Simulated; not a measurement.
**CoHS2 (element-swapped structure): how the settings move a single-point run**

Aim: see which settings change the result for CoHS2 (element-swapped structure), by how much, and at what cost.

Computed with an electronic-structure code (reference: DFT r2SCAN, plane waves, PAW, scalar-relativistic, no spin polarisation, unless a step's input says otherwise).

## Step 1: Starting point

It takes space group R-3m (No. 166, trigonal). Conventional cell: a = 3.508 Å, b = 3.508 Å, c = 16.413 Å, α = 90.00°, β = 90.00°, γ = 120.00°. Around Co (site symmetry -3m) lie 6 S at 2.34 Å. Around S (site symmetry 3m) lie 1 H at 1.56 Å. H (site symmetry -3m) is surrounded by 2 S at 1.56 Å.

Coordinates:

```
CELL_PARAMETERS angstrom
3.50778 0.00000 0.00000
-1.75389 3.03783 0.00000
-1.75389 1.01261 5.47101
ATOMIC_POSITIONS crystal
Co 0.00000 0.00000 0.00000
S 0.40510 0.59490 0.21530
S 0.59490 0.40510 0.78470
H 0.50000 0.50000 0.50000
```

## Step 2: Reference

input.yaml reads:

```yaml
crystal:
  lattice:
    - [3.507778, 0.0, 0.0]
    - [-1.753889, 3.037829, 0.0]
    - [-1.753889, 1.01261, 5.471015]
  atoms:
    - { symbol: Co, position: [0.0, 0.0, 0.0] }
    - { symbol: S, position: [0.4051, 0.5949, 0.2153] }
    - { symbol: S, position: [0.5949, 0.4051, 0.7847] }
    - { symbol: H, position: [0.5, 0.5, 0.5] }
  symmetry: { tolerance: 0.0003 }
kpoints:
  mp_grid: { grid: [6, 6, 6], shift: [0, 0, 0] }
magnetization:
  spin_polarized: false
scf:
  occupations: { method: fermi_dirac }
hamiltonian:
  pseudopotentials: { kind: paw }
  xc: r2scan
basis:
  ecutwfc: 500
output:
  forces: true
  stress: true
  eigenvalues: true
```

The run is started by

```sh
$ dft run input.yaml --threads 1 --pin off --max-ram 2560MiB --backend cpu --events-out ev --progress --plain --runs-dir out
```

Log (excerpt; [...] marks lines left out):

```text
Warning: crystal.lattice misses the space group found at crystal.symmetry.tolerance 3.0e-4 in a digit that the deck types, which is why this is a warning: making the lattice exact moves one of its numbers by a whole unit of that number's last typed decimal, or more. The operation that it [...]
Warning: RAYON_NUM_THREADS=1 ignored (pool sized by the plan → 1); use --threads N
[...]
Pseudopotentials: kind: paw
Pseudopotential: Co, paw, valence charge 17, recommended cutoff 500 eV (meta_gga), Co.paw
Pseudopotential: S, paw, valence charge 6, recommended cutoff 500 eV (meta_gga), S.paw
Pseudopotential: H, paw, valence charge 1, recommended cutoff 500 eV (meta_gga), H.paw
Functional definition: r2SCAN
[...]
Crystal: 4 atoms, lattice volume = 58.299 Å³
Basis set: ecut = 500 eV, 1471 PW (Γ), exchange–correlation on 108×108×180 points (64 copies of the dense FFT grid, shifted against one another)
Bands: 19, of which v1, the nominal top of the filled ones, is band 15 counted from 1 (14 counted from 0)
Symmetry: 12 space group operations
Space group: R-3m (ITA 166), of the structure as read, at distance tolerance 1.2e-3 Å
k-points: 32 of 216
[...]
SCF iter   1: F=—  HF=-6960.060139 eV  |F-HF|=—  |Δ(HF+E_count)|=         —  Δρ=1.26e-2  dr2=5.14e-2  dr2_τ=8.81e-2  ethr=1.77e-3  ⟨swp⟩=5.2  Hψ=3008  notcnv=0
[...]
SCF iter   9: F=-6960.167213 eV  HF=-6960.167213 eV  |F-HF|=7.14e-9  |Δ(HF+E_count)|=   9.16e-9  Δρ=4.67e-6  dr2=8.66e-9  dr2_τ=3.88e-10  ethr=3.33e-10  ⟨swp⟩=5.1  Hψ=2341  notcnv=0
[...]
SCF converged after 9 iterations
Free energy (F): -6960.167213 eV
[...]
E sigma→0 (E₀):  -6960.165223 eV
Entropy (-TS):   -0.003980 eV (-0.995 meV/atom)
Fermi energy:    7.421924 eV
[...]
--- Forces (eV/Å), atoms counted from 1 ---
  atom   1  Co     0.00000000     0.00000000     0.00000000
  atom   2  S      0.00000000    -0.00000006    -1.96603288
  atom   3  S     -0.00000000     0.00000006     1.96603288
  atom   4  H      0.00000000     0.00000000     0.00000000
[...]
--- Stress (GPa, compression-positive) ---
       -9.440944       0.000000      -0.000000
        0.000000      -9.440944       0.000000
       -0.000000       0.000000       2.410152
  P = ⅓ Tr σ = -5.4906 GPa (-54.906 kbar)
--- Band table (eV; the first three rows and the last of 32) ---
  k-point 0: bands = ["-91.2479", "-53.0975", "-53.0975", "-53.0879", "-8.4629", "-5.6473", "-1.4213", "3.3803", "3.3803", "5.5145", "5.5486", "5.5486", "6.2851", "6.2851", "6.9681", "9.2674", "9.2674", "13.1343", "13.3832"]
[...]
```

Run time: 3.2 s. Hardware: 1 thread of Intel Xeon 6975P-C (Granite Rapids), shared host; peak memory 0.56 GiB.

## Step 3: Variant: ecutwfc 700 eV

Edit input.yaml of step 2 so:

```diff
@@ -21,3 +21,3 @@
 basis:
-  ecutwfc: 500
+  ecutwfc: "700 eV"
 output:
```

The run is started by

```sh
$ dft run input.yaml --threads 1 --pin off --max-ram 2560MiB --backend cpu --events-out ev --progress --plain --runs-dir out
```

Log (excerpt; [...] marks lines left out):

```text
Warning: crystal.lattice misses the space group found at crystal.symmetry.tolerance 3.0e-4 in a digit that the deck types, which is why this is a warning: making the lattice exact moves one of its numbers by a whole unit of that number's last typed decimal, or more. The operation that it [...]
Warning: RAYON_NUM_THREADS=1 ignored (pool sized by the plan → 1); use --threads N
[...]
[... 5 set-up lines as earlier in the session ...]
[...]
Crystal: 4 atoms, lattice volume = 58.299 Å³
Basis set: ecut = 700 eV, 2459 PW (Γ), exchange–correlation on 128×128×216 points (64 copies of the dense FFT grid, shifted against one another)
Bands: 19, of which v1, the nominal top of the filled ones, is band 15 counted from 1 (14 counted from 0)
[... 1 set-up line as earlier in the session ...]
[...]
SCF iter   9: F=-6960.171227 eV  HF=-6960.171227 eV  |F-HF|=1.23e-8  |Δ(HF+E_count)|=  7.90e-10  Δρ=6.02e-6  dr2=1.45e-8  dr2_τ=7.16e-10  ethr=3.33e-10  ⟨swp⟩=5.4  Hψ=2483  notcnv=0
[...]
SCF converged after 9 iterations
Free energy (F): -6960.171227 eV
[...]
E sigma→0 (E₀):  -6960.169239 eV
Entropy (-TS):   -0.003977 eV (-0.994 meV/atom)
Fermi energy:    7.421587 eV
[...]
--- Forces (eV/Å), atoms counted from 1 ---
  atom   1  Co     0.00000000     0.00000000     0.00000000
  atom   2  S      0.00000000    -0.00000006    -1.96507045
  atom   3  S     -0.00000000     0.00000006     1.96507045
  atom   4  H      0.00000000     0.00000000     0.00000000
[...]
--- Stress (GPa, compression-positive) ---
       -9.442121       0.000000      -0.000000
        0.000000      -9.442121       0.000000
       -0.000000       0.000000       2.403157
  P = ⅓ Tr σ = -5.4937 GPa (-54.937 kbar)
--- Band table (eV; the first three rows and the last of 32) ---
  k-point 0: bands = ["-91.2507", "-53.0986", "-53.0986", "-53.0890", "-8.4632", "-5.6477", "-1.4213", "3.3801", "3.3801", "5.5139", "5.5480", "5.5480", "6.2848", "6.2848", "6.9677", "9.2671", "9.2671", "13.1337", "13.3830"]
[...]
```

Wall time 5.5 s (1 thread of Intel Xeon 6975P-C (Granite Rapids), shared host); peak memory 0.69 GiB.

Changing the cutoff moves the energy by -1.0 meV/atom. More plane waves (700 against 500 eV) lower the energy, so the reference carries about that much basis error. Cost: 5.5 s against 3.2 s.

## Step 4: Changed: dr2_threshold 1.0e-06

Edit input.yaml of step 2 so:

```diff
@@ -17,2 +17,3 @@
   occupations: { method: fermi_dirac }
+  convergence: { dr2_threshold: 1.0e-06 }
 hamiltonian:
```

The run is started by

```sh
$ dft run input.yaml --threads 1 --pin off --max-ram 2560MiB --backend cpu --events-out ev --progress --plain --runs-dir out
```

Log (excerpt; [...] marks lines left out):

```text
Warning: crystal.lattice misses the space group found at crystal.symmetry.tolerance 3.0e-4 in a digit that the deck types, which is why this is a warning: making the lattice exact moves one of its numbers by a whole unit of that number's last typed decimal, or more. The operation that it [...]
Warning: scf.convergence.dr2_threshold = 1e-6 eV is looser than this run's default, which is 1e-7 eV or tighter. The error in the forces grows as the threshold's square root, so leave the key out unless less accurate forces are enough
Warning: output.stress: scf.convergence.dr2_threshold = 1e-6 eV is looser than the 4e-10 eV advised for a printed stress (1e-10 eV for each atom of the cell: 4). What an SCF threshold leaves in a stress goes as its square root, and in the free energy as the threshold itself, and one [...]
Warning: RAYON_NUM_THREADS=1 ignored (pool sized by the plan → 1); use --threads N
[...]
[... 5 set-up lines as earlier in the session ...]
[...]
Crystal: 4 atoms, lattice volume = 58.299 Å³
[...]
[... 2 set-up lines as earlier in the session ...]
k-points: 32 of 216
[...]
SCF iter   1: F=—  HF=-6960.060139 eV  |F-HF|=—  |Δ(HF+E_count)|=         —  Δρ=1.26e-2  dr2=5.14e-2  dr2_τ=8.81e-2  ethr=1.77e-3  ⟨swp⟩=5.2  Hψ=3008  notcnv=0
[...]
SCF iter   8: F=-6960.167213 eV  HF=-6960.167213 eV  |F-HF|=2.04e-7  |Δ(HF+E_count)|=   5.02e-7  Δρ=1.95e-5  dr2=2.53e-7  dr2_τ=2.64e-9  ethr=3.33e-9  ⟨swp⟩=4.1  Hψ=2467  notcnv=0
[...]
SCF converged after 8 iterations
Free energy (F): -6960.167213 eV
[...]
E sigma→0 (E₀):  -6960.165224 eV
Entropy (-TS):   -0.003978 eV (-0.994 meV/atom)
Fermi energy:    7.422017 eV
[...]
--- Forces (eV/Å), atoms counted from 1 ---
  atom   1  Co     0.00000000     0.00000000     0.00000000
  atom   2  S      0.00000000    -0.00000006    -1.96601092
  atom   3  S     -0.00000000     0.00000006     1.96601092
  atom   4  H      0.00000000     0.00000000     0.00000000
[...]
--- Stress (GPa, compression-positive) ---
       -9.441522       0.000000      -0.000000
        0.000000      -9.441522       0.000000
       -0.000000       0.000000       2.409452
  P = ⅓ Tr σ = -5.4912 GPa (-54.912 kbar)
--- Band table (eV; the first three rows and the last of 32) ---
  k-point 0: bands = ["-91.2476", "-53.0972", "-53.0972", "-53.0876", "-8.4629", "-5.6473", "-1.4213", "3.3805", "3.3805", "5.5147", "5.5489", "5.5489", "6.2850", "6.2850", "6.9681", "9.2675", "9.2675", "13.1343", "13.3831"]
[...]
```

Run time: 3.4 s. Hardware: 1 thread of Intel Xeon 6975P-C (Granite Rapids), shared host; peak memory 0.55 GiB.

The changed convergence setting doesn't alter the result here (within 0.5 meV/atom). Cost: 8 SCF cycles against 9.

## Step 5: Variant: mp_grid.grid [5, 5, 5], preconditioner kerker, scf.algorithm density_mixing

Edit input.yaml of step 2 so:

```diff
@@ -12,3 +12,3 @@
 kpoints:
-  mp_grid: { grid: [6, 6, 6], shift: [0, 0, 0] }
+  mp_grid: { grid: [5, 5, 5], shift: [0, 0, 0] }
 magnetization:
@@ -17,2 +17,4 @@
   occupations: { method: fermi_dirac }
+  mixing: { preconditioner: kerker }
+  algorithm: density_mixing
 hamiltonian:
```

The run is started by

```sh
$ dft run input.yaml --threads 1 --pin off --max-ram 2560MiB --backend cpu --events-out ev --progress --plain --runs-dir out
```

Log (excerpt; [...] marks lines left out):

```text
Warning: crystal.lattice misses the space group found at crystal.symmetry.tolerance 3.0e-4 in a digit that the deck types, which is why this is a warning: making the lattice exact moves one of its numbers by a whole unit of that number's last typed decimal, or more. The operation that it [...]
Warning: RAYON_NUM_THREADS=1 ignored (pool sized by the plan → 1); use --threads N
[...]
[... 5 set-up lines as earlier in the session ...]
[...]
Crystal: 4 atoms, lattice volume = 58.299 Å³
Basis set: ecut = 500 eV, 1471 PW (Γ), exchange–correlation on 108×108×180 points (64 copies of the dense FFT grid, shifted against one another)
Bands: 19, of which v1, the nominal top of the filled ones, is band 15 counted from 1 (14 counted from 0)
[... 1 set-up line as earlier in the session ...]
[...]
SCF iter  10: F=-6960.160610 eV  HF=-6960.160610 eV  |F-HF|=1.07e-9  |Δ(HF+E_count)|=   3.24e-8  Δρ=5.40e-6  dr2=9.17e-9  dr2_τ=8.74e-10  ethr=3.33e-10  ⟨swp⟩=3.1  Hψ=1555  notcnv=0
[...]
SCF converged after 10 iterations
Free energy (F): -6960.160610 eV
[...]
E sigma→0 (E₀):  -6960.158855 eV
Entropy (-TS):   -0.003509 eV (-0.877 meV/atom)
Fermi energy:    7.407019 eV
[...]
--- Forces (eV/Å), atoms counted from 1 ---
  atom   1  Co     0.00000000     0.00000000     0.00000000
  atom   2  S      0.00000000    -0.00000006    -1.96108687
  atom   3  S     -0.00000000     0.00000006     1.96108687
  atom   4  H      0.00000000     0.00000000     0.00000000
[...]
--- Stress (GPa, compression-positive) ---
       -9.387499       0.000000      -0.000000
        0.000000      -9.387499       0.000000
       -0.000000       0.000000       2.401405
  P = ⅓ Tr σ = -5.4579 GPa (-54.579 kbar)
--- Band table (eV; the first three rows and the last of 19) ---
  k-point 0: bands = ["-91.2568", "-53.1063", "-53.1063", "-53.0958", "-8.4609", "-5.6445", "-1.4200", "3.3778", "3.3778", "5.5090", "5.5419", "5.5419", "6.2874", "6.2874", "6.9699", "9.2649", "9.2649", "13.1350", "13.3848"]
[...]
```

Wall time 2.7 s (1 thread of Intel Xeon 6975P-C (Granite Rapids), shared host); peak memory 0.52 GiB.

Changing the k-point mesh, mixing and solver moves the energy by +1.7 meV/atom, and the gap on the mesh goes from 0.76 to 0.93 eV. Sampling errors of the energy have no fixed sign. Of the settings changed, the mesh is the one that moves energies this far. A gap read on a mesh depends on which points the mesh holds, and a coarse mesh shifts the density too.

## Step 6: Variant: mp_grid.grid [4, 4, 4], accuracy low

Edit input.yaml of step 2 so:

```diff
@@ -12,3 +12,3 @@
 kpoints:
-  mp_grid: { grid: [6, 6, 6], shift: [0, 0, 0] }
+  mp_grid: { grid: [4, 4, 4], shift: [0, 0, 0] }
 magnetization:
@@ -26 +26,2 @@
   eigenvalues: true
+accuracy: low
```

The run is started by

```sh
$ dft run input.yaml --threads 1 --pin off --max-ram 2560MiB --backend cpu --events-out ev --progress --plain --runs-dir out
```

Log (excerpt; [...] marks lines left out):

```text
Warning: crystal.lattice misses the space group found at crystal.symmetry.tolerance 3.0e-4 in a digit that the deck types, which is why this is a warning: making the lattice exact moves one of its numbers by a whole unit of that number's last typed decimal, or more. The operation that it [...]
settings of this run that can trade accuracy for cost: accuracy: low. Do not mix this run's numbers with those of runs without the same settings; the input reference describes each key
Warning: RAYON_NUM_THREADS=1 ignored (pool sized by the plan → 1); use --threads N
[...]
[... 5 set-up lines as earlier in the session ...]
[...]
Crystal: 4 atoms, lattice volume = 58.299 Å³
[...]
SCF converged after 9 iterations
Free energy (F): -6960.157443 eV
[...]
E sigma→0 (E₀):  -6960.155828 eV
Entropy (-TS):   -0.003229 eV (-0.807 meV/atom)
Fermi energy:    7.315861 eV
[...]
--- Forces (eV/Å), atoms counted from 1 ---
  atom   1  Co     0.00000000     0.00000000     0.00000000
  atom   2  S      0.00000000    -0.00000006    -1.94189038
  atom   3  S     -0.00000000     0.00000006     1.94189038
  atom   4  H      0.00000000     0.00000000     0.00000000
[...]
--- Stress (GPa, compression-positive) ---
       -9.391161       0.000000      -0.000000
        0.000000      -9.391161       0.000000
       -0.000000       0.000000       2.141960
  P = ⅓ Tr σ = -5.5468 GPa (-55.468 kbar)
--- Band table (eV; the first three rows and the last of 13) ---
  k-point 0: bands = ["-91.2678", "-53.1166", "-53.1166", "-53.1061", "-8.4637", "-5.6454", "-1.4266", "3.3721", "3.3721", "5.5034", "5.5347", "5.5347", "6.2877", "6.2877", "6.9639", "9.2598", "9.2598", "13.1329", "13.3825"]
[...]
settings of this run that can trade accuracy for cost: accuracy: low. Do not mix this run's numbers with those of runs without the same settings; the input reference describes each key
```

Wall time 1.9 s (1 thread of Intel Xeon 6975P-C (Granite Rapids), shared host); peak memory 0.44 GiB.

Changing the k-point mesh and accuracy level moves the energy by +2.4 meV/atom, and the gap on the mesh goes from 0.76 to 0.90 eV and the largest force goes from 1.97 to 1.94 eV/Å. A gap read on a mesh depends on which points the mesh holds, and a coarse mesh shifts the density too. Cost: 1.9 s against 3.2 s.

## Step 7: Side by side

| run | ending | energy change | pressure (GPa) | gap (eV) | force (eV/Å) | cycles | time |
| --- | --- | --- | --- | --- | --- | --- | --- |
| reference | converged | 0 | -5.5 | 0.76 | 1.97 | 9 | 3.2 s |
| 1: ecutwfc 700 eV | converged | -1.0 meV/atom | -5.5 | 0.76 | 1.97 | 9 | 5.5 s |
| 2: dr2_threshold 1.0e-06 | converged | 0.0 meV/atom | -5.5 | 0.76 | 1.97 | 8 | 3.4 s |
| 3: mp_grid.grid [5, 5, 5], preconditioner kerker, scf.algorithm density_mixing | converged | +1.7 meV/atom | -5.5 | 0.93 | 1.96 | 10 | 2.7 s |
| 4: mp_grid.grid [4, 4, 4], accuracy low | converged | +2.4 meV/atom | -5.5 | 0.90 | 1.94 | 9 | 1.9 s |

Residual by cycle in the longest SCF loop of each run; runs are numbered as in the table. The quantity is the density residual dr2, in eV.

| cycle | reference | run 1 | run 2 | run 3 | run 4 |
| --- | --- | --- | --- | --- | --- |
| 1 | 0.0514 | 0.0508 | 0.0514 | 0.0576 | 0.0631 |
| 2 | 0.508 | 0.516 | 0.508 | 0.0554 | 0.678 |
| 3 | 0.123 | 0.122 | 0.123 | 0.0407 | 0.0524 |
| 4 | 0.0126 | 0.0126 | 0.0126 | 0.00599 | 0.00649 |
| 5 | 2.0e-4 | 2.4e-4 | 2.0e-4 | 3.6e-4 | 0.00108 |
| 6 | 1.8e-5 | 2.6e-5 | 1.8e-5 | 4.3e-5 | 2.0e-4 |
| 7 | 9.7e-6 | 1.0e-5 | 9.7e-6 | 7.8e-5 | 8.7e-5 |
| 8 | 2.8e-7 | 2.8e-7 | 2.5e-7 | 2.3e-6 | 6.4e-6 |
| 9 | 8.7e-9 | 1.5e-8 | - | 4.7e-7 | 8.0e-9 |
| 10 | - | - | - | 9.2e-9 | - |

**Reading.** Of the converged runs whose energies compare with the reference's, «mp_grid.grid [4, 4, 4], accuracy low» moves the energy most (+2.4 meV/atom) and «dr2_threshold 1.0e-06» least (0.0 meV/atom). Of the variants the dearest is «ecutwfc 700 eV» (5.5 s), the cheapest «mp_grid.grid [4, 4, 4], accuracy low» (1.9 s), on a shared host.

Caveats on the reference run: the cell is far from equilibrium (-5 GPa, forces up to 2.0 eV/Å), so its values aren't those of the relaxed material; the structure is made up and not relaxed.
